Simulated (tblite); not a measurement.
**CH5AlBF (SMILES FC[BH][AlH2]) at GFN2-xTB**

Aim: the vertical ionisation energy of CH5AlBF at GFN2-xTB, from 2 runs. 

The results are computed with tblite 0.8.0.

32 further runs of the same task are left out: 32 set aside as unsound or not needed.

## Step 1: Starting point

CH5AlBF has 9 atoms, charge 0, and is taken as a singlet. SMILES: `FC[BH][AlH2]`. The shape comes from GFN2-xTB, which is rough for such elements, and wasn't checked as a minimum. This is one conformer, not always the lowest.

Bond lengths: F1–C2 1.457 Å, C2–B3 1.581 Å, F1–Al4 1.996 Å, B3–Al4 2.141 Å, C2–H5 1.092 Å, C2–H6 1.092 Å, B3–H7 1.174 Å, Al4–H8 1.566 Å, Al4–H9 1.566 Å. Some angles: F1–C2–B3 106.4°, C2–F1–Al4 95.3°, C2–B3–Al4 86.3°, F1–Al4–B3 72.0°, F1–C2–H5 104.5°, F1–C2–H6 104.5°, B3–C2–H5 116.0°, B3–C2–H6 115.8°, C2–B3–H7 114.3°, Al4–B3–H7 159.4°.

## Step 2: Energy and gradient at GFN2-xTB

File script.py:

```python
"""GFN2-xTB energy and gradient"""
import json
import numpy as np
from tblite.interface import Calculator

symbols = ["F", "C", "B", "Al", "H", "H", "H", "H", "H"]
numbers = np.array([9, 6, 5, 13, 1, 1, 1, 1, 1])
positions = np.array([
    [-1.141370, 0.380750, -0.390220],
    [0.203640, 0.880200, -0.642070],
    [1.188010, -0.071810, 0.148390],
    [-0.563730, -1.121790, 0.790300],
    [0.299010, 0.871810, -1.730120],
    [0.176300, 1.919420, -0.307250],
    [2.322840, 0.207720, 0.037560],
    [-1.156570, -2.331880, -0.007800],
    [-1.328120, -0.734430, 2.101210],
]) / 0.529177210903

calc = Calculator("GFN2-xTB", numbers, positions, charge=0, uhf=0)
calc.set("verbosity", 0)
calc.set("accuracy", 0.1)
calc.add("spin-polarization", 1.0)
wfn = calc.singlepoint()

print(f"E(total): {wfn.get('energy') * 627.5095:.8f} kcal/mol")
eps = np.atleast_2d(wfn.get("orbital-energies")) * 27.211386
occ = np.atleast_2d(wfn.get("orbital-occupations"))
filled = occ.sum(axis=0) if eps.shape[0] == 1 else occ[0]
homo = np.nonzero(filled > 0.5)[0].max()
print("  MO   occupation   energy/eV")
for i in range(max(0, homo - 4), min(eps.shape[1], homo + 5)):
    print(f"{i + 1:4d} {filled[i]:10.4f} {eps[0, i]:12.4f}")
mu = wfn.get("dipole") * 2.541746
print(f"Dipole moment: {np.linalg.norm(mu):.4f} D, components " + " ".join(f"{c:.4f}" for c in mu))
q = wfn.get("charges")
g = wfn.get("gradient")
print("atom     charge      dE/dx        dE/dy        dE/dz   (Eh/bohr)")
for i, s in enumerate(symbols):
    print(f"{s:<2}{i + 1:<3} {q[i]:9.4f} {g[i, 0]:12.7f} {g[i, 1]:12.7f} {g[i, 2]:12.7f}")
print(f"gradient norm {np.linalg.norm(g):.6f} Eh/bohr")
out = {k: np.asarray(wfn.get(k)).tolist() for k in ("energy", "gradient", "charges", "dipole", "orbital-energies", "orbital-occupations")}
out.update(symbols=symbols, positions=(positions * 0.529177210903).tolist())
json.dump(out, open("results.json", "w"))
```

Started as:

```bash
$ python script.py
```

What it wrote:

```text
E(total): -7327.19963195 kcal/mol
  MO   occupation   energy/eV
   7     1.0000     -13.4596
   8     1.0000     -12.8587
   9     1.0000     -12.1561
  10     1.0000     -10.5436
  11     1.0000      -9.8138
  12     0.0000      -7.9755
  13     0.0000      -4.8478
  14     0.0000      -4.1705
  15     0.0000      -2.7141
Dipole moment: 3.9661 D, components 2.1060 2.7747 -1.8963
atom     charge      dE/dx        dE/dy        dE/dz   (Eh/bohr)
F 1     -0.1653   -0.0002949   -0.0001337    0.0000369
C 2      0.0006    0.0002428    0.0000531    0.0000493
B 3      0.1502   -0.0000881   -0.0000440    0.0000213
Al4      0.3374   -0.0000023   -0.0000010    0.0000633
H 5      0.0723    0.0000187    0.0000208   -0.0001782
H 6      0.0725    0.0000081    0.0000884    0.0000553
H 7     -0.0755    0.0001185    0.0000262   -0.0000063
H 8     -0.1959   -0.0000196   -0.0000415   -0.0000317
H 9     -0.1962    0.0000167    0.0000316   -0.0000098
gradient norm 0.000497 Eh/bohr
```

It took 0.15 s on 1 thread of Intel Xeon at 2.70GHz, shared host.

## Step 3: The doublet cation

File geom.xyz:

```xyz
9

F     -1.141370     0.380750    -0.390220
C      0.203640     0.880200    -0.642070
B      1.188010    -0.071810     0.148390
Al    -0.563730    -1.121790     0.790300
H      0.299010     0.871810    -1.730120
H      0.176300     1.919420    -0.307250
H      2.322840     0.207720     0.037560
H     -1.156570    -2.331880    -0.007800
H     -1.328120    -0.734430     2.101210
```

File calc.py:

```python
# GFN2-xTB energy and gradient with ASE
import json
import numpy as np
from ase.io import read
from tblite.ase import TBLite
from ase.units import Hartree
from ase.units import Debye

mol = read("geom.xyz")
start = mol.get_positions()

mol.calc = TBLite(
    method="GFN2-xTB",
    charge=1,
    multiplicity=2,
    accuracy=0.1,
    spin_polarization=1.0,
)
print(f"E: {mol.get_potential_energy() / Hartree:.6f} Eh")
print(f"Dipole: {np.linalg.norm(mol.get_dipole_moment()) / Debye:.4f} D")
print("Charges:", np.round(mol.get_charges(), 4))
print("Forces (eV/angstrom):")
for a, F in zip(mol, mol.get_forces()):
    print(f"{a.symbol:<2} {F[0]:11.6f} {F[1]:11.6f} {F[2]:11.6f}")
json.dump(dict(energy=mol.get_potential_energy(), forces=mol.get_forces().tolist(), dipole=mol.get_dipole_moment().tolist(), charges=mol.get_charges().tolist(),
               symbols=mol.get_chemical_symbols(), start=start.tolist(), final=mol.positions.tolist()), open("results.json", "w"))
```

Started as:

```bash
$ python calc.py
```

What it wrote:

```text
------------------------------------------------------------
  cycle        total energy    energy error   density error
------------------------------------------------------------
      1     -11.06486969667  -1.1141083E+01   4.4065921E-01
      2     -11.09200146114  -2.7131764E-02   2.8881824E-01
      3     -11.10335709798  -1.1355637E-02   2.3472381E-01
      4     -11.18784251243  -8.4485414E-02   1.2340315E-01
      5     -11.18837254018  -5.3002776E-04   7.8252338E-02
      6     -11.19575548274  -7.3829426E-03   3.1924686E-02
      7     -11.19424389975   1.5115830E-03   5.7721275E-02
      8     -11.19537433578  -1.1304360E-03   4.4496387E-02
      9     -11.19634171298  -9.6737721E-04   3.6518953E-02
     10     -11.19839040435  -2.0486914E-03   2.9978170E-03
     11     -11.19835927235   3.1132002E-05   5.8663659E-03
     12     -11.19838608138  -2.6809033E-05   3.7931585E-03
     13     -11.19840765251  -2.1571128E-05   6.8586708E-04
     14     -11.19840869154  -1.0390257E-06   2.5258575E-04
     15     -11.19840875265  -6.1115372E-08   2.1905106E-05
     16     -11.19840875217   4.8645354E-10   2.7469514E-05
     17     -11.19840875128   8.9172048E-10   3.3340314E-05
     18     -11.19840875294  -1.6601795E-09   8.7834785E-06
     19     -11.19840875309  -1.4992985E-10   6.0569401E-07
------------------------------------------------------------

 total:                                   0.007 sec
E: -11.198409 Eh
Dipole: 1.7535 D
Charges: [-0.1239 -0.0101  0.2506  0.4892  0.1721  0.1722  0.0713 -0.0106 -0.0109]
Forces (eV/angstrom):
F     0.230430   -0.215658    0.185288
C    -0.329004   -0.729487    0.505626
B     0.448854    1.132038   -0.803208
Al   -0.791562    0.189095   -0.213551
H     0.114811    0.047335   -0.138220
H     0.100728    0.162369    0.006500
H    -0.020491   -0.432448    0.319637
H     0.129876   -0.133597   -0.007375
H     0.116357   -0.019648    0.145303
```

Run time: 0.93 s. Hardware: 1 thread of Intel Xeon at 2.70GHz, shared host.

## Step 4: Outcome

At GFN2-xTB:

| quantity | value |
| --- | --- |
| singlet CH5AlBF: total energy | -11.67664 Eh |
| singlet CH5AlBF: dipole moment | 3.97 D |
| singlet CH5AlBF: HOMO energy | -9.81 eV |
| singlet CH5AlBF: LUMO energy | -7.98 eV |
| singlet CH5AlBF: HOMO–LUMO gap | 1.84 eV |
| singlet CH5AlBF: largest force on an atom | 0.017 eV/Å |
| doublet cation: total energy | -11.19841 Eh |
| doublet cation: largest force on an atom | 1.459 eV/Å |
| vertical ionisation energy (to the doublet cation) | 13.013 eV |

The vertical ionisation energy comes to 13.01 eV (300 kcal/mol). xTB total energies overstate such differences by several eV unless an empirical shift is taken off; none is applied here. Mulliken charges (singlet CH5AlBF) run from -0.20 on H9 to +0.34 on Al4.
